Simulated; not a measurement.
**SiH3S (SMILES [SiH2]S): UPBE/STO-3G**

Aim: the electronic atomisation energy of SiH3S at UPBE/STO-3G, from 4 runs. 

Program for the calculation: unnamed code.

31 further runs of the same task are left out: 31 set aside as unsound or not needed.

### Step 1. Starting point

SiH3S: 5 atoms, total charge 0, spin state doublet. SMILES: `[SiH2]S`. The shape is that of a PBE0-D4/def2-TZVP optimisation. This is one conformer, not always the lowest.

Bond lengths: Si1–S2 2.132 Å, Si1–H3 1.492 Å, Si1–H4 1.488 Å, S2–H5 1.344 Å. Angles: Si1–S2–H5 94.7°, S2–Si1–H3 111.4°, S2–Si1–H4 105.0°, H3–Si1–H4 110.5°.

### Step 2. A single-point energy at UPBE/STO-3G

job.yaml reads:

```yaml
crystal:
  periodic: [false, false, false]
  atoms:
    - symbol: Si
      position_ang: [-0.096300, -0.694000, -0.309300]
    - symbol: S
      position_ang: [0.273100, 1.406000, -0.294500]
    - symbol: H
      position_ang: [-0.094500, -1.256800, 1.073000]
    - symbol: H
      position_ang: [-1.440300, -0.843200, -0.929900]
    - symbol: H
      position_ang: [1.407800, 1.314300, 0.419300]
basis:
  gaussian: {orbitals: STO-3G}
magnetization: {spin_polarized: true, initial_magnetization: 1}
hamiltonian: {xc: {name: PBE}}
accuracy: high
```

Launch:

```console
$ dft run job.yaml --threads 1 --pin off --max-ram 2610MiB --events-out events.jsonl --progress --plain --runs-dir runs
```

The log of the run:

```text
Warning: RAYON_NUM_THREADS=1 ignored (pool sized by the plan → 1); use --threads N
Functional definition: PBE
  name "PBE"
  parameter kappa = 0.804
  parameter beta = 0.06672455060314922
  exchange = pbe_x(kappa = kappa, mu = beta*pi^2/3)
  correlation = pbe_c(beta = beta)
364 factors; integrals over basis functions are off by at most 2.7e-8 eV
mean field evaluation 1: about -18538.7184 eV, gradient 8.7e0 eV
mean field evaluation 2: about -18538.4167 eV, gradient 1.0e1 eV
mean field evaluation 4: about -18539.3007 eV, gradient 3.1e-1 eV
mean field evaluation 8: about -18539.2585 eV, gradient 3.2e-3 eV
mean field evaluation 16: about -18539.2585 eV, gradient 1.4e-7 eV
mean field -18539.25846220 eV, -681.3051821251 hartree, gradient 5.6e-8 eV, S^2 0.750754; 0 other end points of the search recorded, 0 dependent functions left out
reference -18539.25846400 eV, -681.3051821913 hartree; 17, 16 occupied and 4, 5 virtual orbitals, 364 factors
Total energy: -18539.25846400 eV, -681.3051821913 hartree
```

Run time: 1.2 s. Hardware: 1 thread of Intel Xeon Platinum 8488C (Sapphire Rapids), shared host; peak memory 0.15 GiB.

### Step 3. The H atom

input.yaml reads:

```yaml
crystal:
  periodic: [false, false, false]
  atoms:
    - {symbol: H, position_ang: [0.000000, 0.000000, 0.000000]}
basis:
  gaussian: {orbitals: STO-3G}
magnetization: {spin_polarized: true, initial_magnetization: 1}
hamiltonian: {xc: pbe}
accuracy: high
```

Launch:

```console
$ dft run input.yaml --threads 1 --pin off --max-ram 2610MiB --events-out events.jsonl --progress --plain --runs-dir runs
```

The log of the run:

```text
Warning: RAYON_NUM_THREADS=1 ignored (pool sized by the plan → 1); use --threads N
Functional definition: PBE
  name "PBE"
  parameter kappa = 0.804
  parameter beta = 0.06672455060314922
  exchange = pbe_x(kappa = kappa, mu = beta*pi^2/3)
  correlation = pbe_c(beta = beta)
1 factors; integrals over basis functions are off by at most 4.6e-10 eV
mean field evaluation 1: about -12.6363 eV, gradient 0.0e0 eV
mean field evaluation 2: about -12.6363 eV, gradient 0.0e0 eV
mean field -12.63630448 eV, -0.4643756244 hartree, gradient 0.0e0 eV, S^2 0.750000; 0 other end points of the search recorded, 0 dependent functions left out
reference -12.63630558 eV, -0.4643756647 hartree; 1, 0 occupied and 0, 1 virtual orbitals, 1 factors
Total energy: -12.63630558 eV, -0.4643756647 hartree
```

Run time: 0.06 s. Hardware: 1 thread of Intel Xeon Platinum 8488C (Sapphire Rapids), shared host.

### Step 4. The S atom at the same level

molecule.yaml reads:

```yaml
crystal:
  periodic: [false, false, false]
  atoms:
    - symbol: S
      position_ang: [0.000000, 0.000000, 0.000000]
basis:
  gaussian: {orbitals: STO-3G}
magnetization: {spin_polarized: true, initial_magnetization: 2}
hamiltonian: {xc: pbe}
accuracy: high
```

Run the same way, it converges to -393.47895 Eh (log not shown).

### Step 5. The Si atom, same level

run.yaml reads:

```yaml
crystal:
  periodic: [false, false, false]
  atoms:
    - {symbol: Si, position_ang: [0.000000, 0.000000, 0.000000]}
basis:
  gaussian:
    orbitals: STO-3G
hamiltonian:
  xc: pbe
accuracy: high
magnetization:
  spin_polarized: true
  initial_magnetization: 2
```

Run the same way, it converges to -285.77131 Eh (log not shown).

### Step 6. What came out

At UPBE/STO-3G:

| quantity | value |
| --- | --- |
| molecule: total energy | -681.30518 Eh |
| molecule: ⟨S²⟩ | 0.751 |
| H atom: total energy | -0.46438 Eh |
| H atom: ⟨S²⟩ | 0.750 |
| S atom: total energy | -393.47895 Eh |
| S atom: ⟨S²⟩ | 2.000 |
| Si atom: total energy | -285.77131 Eh |
| Si atom: ⟨S²⟩ | 2.000 |
| electronic atomisation energy | 18.008 eV |

Taking the molecule apart into free atoms costs 18.01 eV (1738 kJ/mol), before zero-point energy and without spin-orbit coupling. In a minimal basis such a difference can be off by several eV, whatever the method.
